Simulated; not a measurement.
# C₂H₉AlOSi: two torsions, part 2 of 2

A grid of calculations on C2H9AlOSi, SMILES C[CH]([AlH2])O[SiH3], to see where the energy is lowest and how it rises around there.

RKS B3LYP-D4/def2-SVP. The steps go on from the part before.

## 3. Setting up the map

First coordinate, dihedral C2–O4–Si5–H12: 7 values from −143 to 37 °. Second coordinate, dihedral H6–C1–C2–Al3: 7 values from −192 to −12 °.

Nothing else is relaxed (all other coordinates rigid). Energies count from the relaxed molecule at the same level. Points are written as (first, second).

Below, 3 of the grid's runs; all are launched alike.

## 4. Grid point (−83°, −162°)

Contents of input.yaml:

```yaml
crystal:
  periodic: [false, false, false]
  atoms:
    - { symbol: C, position_ang: [-1.403183, 1.00212, 0.642191] }
    - { symbol: C, position_ang: [-0.103415, 0.282125, 0.895544] }
    - { symbol: Al, position_ang: [1.269115, -0.184897, -0.439107] }
    - { symbol: O, position_ang: [-0.186091, -1.178556, 0.39965] }
    - { symbol: Si, position_ang: [-0.904751, -2.48454, 1.203152] }
    - { symbol: H, position_ang: [-1.777841, 1.38939, 1.604609] }
    - { symbol: H, position_ang: [-2.192348, 0.351866, 0.221685] }
    - { symbol: H, position_ang: [-1.272037, 1.863554, -0.031326] }
    - { symbol: H, position_ang: [0.153452, 0.233905, 1.965896] }
    - { symbol: H, position_ang: [0.962284, 0.10423, -1.967669] }
    - { symbol: H, position_ang: [2.679118, -0.708964, 0.064687] }
    - { symbol: H, position_ang: [0.060286, -3.039598, 2.192955] }
    - { symbol: H, position_ang: [-1.237833, -3.4837, 0.156026] }
    - { symbol: H, position_ang: [-2.13212, -2.024119, 1.90701] }
basis:
  gaussian: { orbitals: def2-SVP }
hamiltonian:
  xc: { name: B3LYP }
  dispersion: d4
output:
  forces: true
```

Launch:

```
dft run input.yaml --threads 1 --pin off --max-ram 2560MiB --backend cpu --events-out ev --progress --plain --runs-dir out
```

Output (excerpt; [...] marks lines left out):

```text
Warning: RAYON_NUM_THREADS=1 ignored (pool sized by the plan → 1); use --threads N
[...]
Functional definition: B3LYP
[...]
1208 factors; integrals over basis functions are off by at most 1.4e-3 eV
[...]
mean field -18735.92773348 eV, -688.5326445374 hartree, gradient 1.3e-5 eV, S^2 0.000000; 0 other end points of the search recorded, 0 dependent functions left out
[...]
reference -18735.92803817 eV, -688.5326557346 hartree; 28, 28 occupied and 95, 95 virtual orbitals, 1208 factors
Total energy: -18736.43210887 eV, -688.5511799912 hartree
Atom 0 at    -1.403183     1.002120     0.642191 Å, force    -0.268074     0.394244     0.389855 eV/Å
Atom 1 at    -0.103415     0.282125     0.895544 Å, force     0.291168    -0.366726    -0.080625 eV/Å
Atom 2 at     1.269115    -0.184897    -0.439107 Å, force     0.018716    -0.038744     0.015738 eV/Å
Atom 3 at    -0.186091    -1.178556     0.399650 Å, force    -0.032532     0.035901    -0.020214 eV/Å
Atom 4 at    -0.904751    -2.484540     1.203152 Å, force     0.111486    -0.072747    -0.010395 eV/Å
Atom 5 at    -1.777841     1.389390     1.604609 Å, force    -0.237314     0.112177    -0.125162 eV/Å
Atom 6 at    -2.192348     0.351866     0.221685 Å, force     0.205729     0.030974    -0.003572 eV/Å
Atom 7 at    -1.272037     1.863554    -0.031326 Å, force    -0.097599    -0.048768    -0.091377 eV/Å
Atom 8 at     0.153452     0.233905     1.965896 Å, force     0.025155    -0.043356    -0.061216 eV/Å
Atom 9 at     0.962284     0.104230    -1.967669 Å, force    -0.003444     0.006568     0.001554 eV/Å
Atom 10 at     2.679118    -0.708964     0.064687 Å, force     0.005884    -0.003276    -0.007449 eV/Å
Atom 11 at     0.060286    -3.039598     2.192955 Å, force    -0.035418    -0.024146     0.004459 eV/Å
Atom 12 at    -1.237833    -3.483700     0.156026 Å, force     0.009810    -0.052184     0.026788 eV/Å
Atom 13 at    -2.132120    -2.024119     1.907010 Å, force     0.006433     0.070085    -0.038386 eV/Å
Dipole moment:    -0.419480    -0.108028     0.366729 e Å
```

It took 7.2 s on 1 thread of Intel Xeon at 2.70GHz, shared host; peak memory 0.28 GiB.

On the map this point reads 183 meV.

## 5. The run at (−83°, −72°)

Contents of input.yaml:

```yaml
crystal:
  periodic: [false, false, false]
  atoms:
    - { symbol: C, position_ang: [-1.403183, 1.00212, 0.642191] }
    - { symbol: C, position_ang: [-0.103415, 0.282125, 0.895544] }
    - { symbol: Al, position_ang: [1.632113, 1.098959, 1.347166] }
    - { symbol: O, position_ang: [0.847276, 0.43643, -0.312227] }
    - { symbol: Si, position_ang: [0.802995, -0.443712, -1.75828] }
    - { symbol: H, position_ang: [-1.777841, 1.38939, 1.604609] }
    - { symbol: H, position_ang: [-2.192348, 0.351866, 0.221685] }
    - { symbol: H, position_ang: [-1.272037, 1.863554, -0.031326] }
    - { symbol: H, position_ang: [-0.240585, -0.800419, 1.048002] }
    - { symbol: H, position_ang: [1.74487, 2.68056, 1.339049] }
    - { symbol: H, position_ang: [2.816886, 0.160725, 1.829447] }
    - { symbol: H, position_ang: [1.513163, -1.738639, -1.563543] }
    - { symbol: H, position_ang: [1.483226, 0.396541, -2.776609] }
    - { symbol: H, position_ang: [-0.610884, -0.702862, -2.142506] }
basis:
  gaussian: { orbitals: def2-SVP }
hamiltonian:
  xc: { name: B3LYP }
  dispersion: d4
output:
  forces: true
```

Launch:

```
dft run input.yaml --threads 1 --pin off --max-ram 2560MiB --backend cpu --events-out ev --progress --plain --runs-dir out
```

Output (excerpt; [...] marks lines left out):

```text
Warning: RAYON_NUM_THREADS=1 ignored (pool sized by the plan → 1); use --threads N
[...]
[... 1 set-up line as earlier in the session ...]
[...]
1210 factors; integrals over basis functions are off by at most 1.4e-3 eV
[...]
mean field -18736.01665469 eV, -688.5359123316 hartree, gradient 1.5e-5 eV, S^2 0.000000; 0 other end points of the search recorded, 0 dependent functions left out
[...]
reference -18736.01696112 eV, -688.5359235929 hartree; 28, 28 occupied and 95, 95 virtual orbitals, 1210 factors
Total energy: -18736.52105437 eV, -688.5544486780 hartree
Atom 0 at    -1.403183     1.002120     0.642191 Å, force    -0.286567    -0.074601     0.144864 eV/Å
Atom 1 at    -0.103415     0.282125     0.895544 Å, force     0.212707    -0.043940    -0.064037 eV/Å
Atom 2 at     1.632113     1.098959     1.347166 Å, force    -0.013499     0.011819    -0.021153 eV/Å
Atom 3 at     0.847276     0.436430    -0.312227 Å, force    -0.099583    -0.038086    -0.085939 eV/Å
Atom 4 at     0.802995    -0.443712    -1.758280 Å, force     0.118216    -0.027420     0.002297 eV/Å
Atom 5 at    -1.777841     1.389390     1.604609 Å, force    -0.108609     0.034165    -0.052884 eV/Å
Atom 6 at    -2.192348     0.351866     0.221685 Å, force     0.044052     0.078358    -0.080983 eV/Å
Atom 7 at    -1.272037     1.863554    -0.031326 Å, force     0.083212     0.025436     0.097738 eV/Å
Atom 8 at    -0.240585    -0.800419     1.048002 Å, force     0.040891     0.024939     0.081091 eV/Å
Atom 9 at     1.744870     2.680560     1.339049 Å, force     0.009438     0.002207    -0.000561 eV/Å
Atom 10 at     2.816886     0.160725     1.829447 Å, force    -0.000277     0.000716     0.000608 eV/Å
Atom 11 at     1.513163    -1.738639    -1.563543 Å, force    -0.010933    -0.002453    -0.043168 eV/Å
Atom 12 at     1.483226     0.396541    -2.776609 Å, force     0.029096    -0.039401    -0.034825 eV/Å
Atom 13 at    -0.610884    -0.702862    -2.142506 Å, force    -0.018143     0.048260     0.056952 eV/Å
Dipole moment:    -0.367197    -0.264983    -0.323332 e Å
```

Wall time 9 s (1 thread of Intel Xeon at 2.70GHz, shared host); peak memory 0.28 GiB.

That is 94 meV from the zero.

## 6. The run at (−53°, −102°)

Contents of input.yaml:

```yaml
crystal:
  periodic: [false, false, false]
  atoms:
    - { symbol: C, position_ang: [-1.403183, 1.00212, 0.642191] }
    - { symbol: C, position_ang: [-0.103415, 0.282125, 0.895544] }
    - { symbol: Al, position_ang: [1.712696, 0.962725, 0.546597] }
    - { symbol: O, position_ang: [0.507159, -0.219632, -0.431774] }
    - { symbol: Si, position_ang: [0.065552, -1.610516, -1.290905] }
    - { symbol: H, position_ang: [-1.777841, 1.38939, 1.604609] }
    - { symbol: H, position_ang: [-2.192348, 0.351866, 0.221685] }
    - { symbol: H, position_ang: [-1.272037, 1.863554, -0.031326] }
    - { symbol: H, position_ang: [-0.227739, -0.605286, 1.53664] }
    - { symbol: H, position_ang: [1.865123, 2.361669, -0.184132] }
    - { symbol: H, position_ang: [2.954243, 0.15931, 1.120748] }
    - { symbol: H, position_ang: [0.114183, -2.785291, -0.376228] }
    - { symbol: H, position_ang: [1.04918, -1.745956, -2.395381] }
    - { symbol: H, position_ang: [-1.313873, -1.450938, -1.825283] }
basis:
  gaussian: { orbitals: def2-SVP }
hamiltonian:
  xc: { name: B3LYP }
  dispersion: d4
output:
  forces: true
```

Launch:

```
dft run input.yaml --threads 1 --pin off --max-ram 2560MiB --backend cpu --events-out ev --progress --plain --runs-dir out
```

Output (excerpt; [...] marks lines left out):

```text
Warning: RAYON_NUM_THREADS=1 ignored (pool sized by the plan → 1); use --threads N
[...]
[... 1 set-up line as earlier in the session ...]
[...]
1210 factors; integrals over basis functions are off by at most 1.2e-3 eV
[...]
mean field -18736.11071846 eV, -688.5393691115 hartree, gradient 1.5e-5 eV, S^2 0.000000; 0 other end points of the search recorded, 0 dependent functions left out
[...]
reference -18736.11102331 eV, -688.5393803145 hartree; 28, 28 occupied and 95, 95 virtual orbitals, 1210 factors
Total energy: -18736.61500301 eV, -688.5579012269 hartree
Atom 0 at    -1.403183     1.002120     0.642191 Å, force     0.000210     0.000395    -0.000858 eV/Å
Atom 1 at    -0.103415     0.282125     0.895544 Å, force    -0.000078    -0.000679     0.000708 eV/Å
Atom 2 at     1.712696     0.962725     0.546597 Å, force    -0.000925    -0.000842    -0.000511 eV/Å
Atom 3 at     0.507159    -0.219632    -0.431774 Å, force     0.000891    -0.001126    -0.000843 eV/Å
Atom 4 at     0.065552    -1.610516    -1.290905 Å, force    -0.002018     0.002336    -0.001144 eV/Å
Atom 5 at    -1.777841     1.389390     1.604609 Å, force     0.000347    -0.000035    -0.000151 eV/Å
Atom 6 at    -2.192348     0.351866     0.221685 Å, force     0.000172    -0.000010     0.000628 eV/Å
Atom 7 at    -1.272037     1.863554    -0.031326 Å, force    -0.000498    -0.000435    -0.000014 eV/Å
Atom 8 at    -0.227739    -0.605286     1.536640 Å, force    -0.000153     0.000373    -0.000295 eV/Å
Atom 9 at     1.865123     2.361669    -0.184132 Å, force    -0.000122    -0.000358     0.000161 eV/Å
Atom 10 at     2.954243     0.159310     1.120748 Å, force    -0.000032     0.000103     0.000092 eV/Å
Atom 11 at     0.114183    -2.785291    -0.376228 Å, force     0.000710     0.001653    -0.001668 eV/Å
Atom 12 at     1.049180    -1.745956    -2.395381 Å, force     0.000250    -0.000971     0.002117 eV/Å
Atom 13 at    -1.313873    -1.450938    -1.825283 Å, force     0.001246    -0.000402     0.001777 eV/Å
Dipole moment:    -0.434039    -0.329909    -0.082599 e Å
```

Wall time 8.2 s (1 thread of Intel Xeon at 2.70GHz, shared host); peak memory 0.28 GiB.

Energy on the map's scale: 0 meV.

## 7. The map

49 points were computed. Energies in meV, from the relaxed molecule at the same level:

```tsv
dihedral H6–C1–C2–Al3 (°) ↓, dihedral C2–O4–Si5–H12 (°) →	−143	−113	−83	−53	−23	7	37
−12	135	141	115	101	122	139	125
−42	197	209	179	160	186	208	189
−72	105	118	94	74	95	118	104
−102	28	36	16	0	16	35	26
−132	110	117	91	76	97	115	101
−162	200	212	183	164	189	211	193
−192	134	147	124	104	123	146	134
```

The dipole moment (D) at each point:

```tsv
dihedral H6–C1–C2–Al3 (°) ↓, dihedral C2–O4–Si5–H12 (°) →	−143	−113	−83	−53	−23	7	37
−12	2.692	2.726	2.703	2.679	2.700	2.724	2.692
−42	2.678	2.722	2.697	2.663	2.691	2.722	2.687
−72	2.646	2.692	2.673	2.637	2.659	2.692	2.663
−102	2.657	2.696	2.678	2.648	2.667	2.695	2.668
−132	2.695	2.730	2.707	2.682	2.704	2.728	2.696
−162	2.708	2.751	2.726	2.693	2.720	2.751	2.716
−192	2.694	2.740	2.723	2.687	2.707	2.741	2.714
```

## 8. Summary of results

This closing draws on all 2 parts.

```
               quantity                                                                        value
           lowest point                                                         (−53°, −102°), 0 meV
 highest computed point                                     (−113°, −162°), 212 meV above the lowest
      dipole moment (D)  2.637 at (−53°, −72°) to 2.751 at (−113°, −162°); 2.648 at the lowest point
time for the whole task                                              13 min on 1 thread, shared host
```

**Reading.** The lowest computed point is at (−53°, −102°), 0 meV from the relaxed molecule at the same level. The grid shows no other well, apart from its symmetry copies. The highest computed point, (−113°, −162°), lies 212 meV above the lowest. Round the minimum the two coordinates are nearly uncoupled.
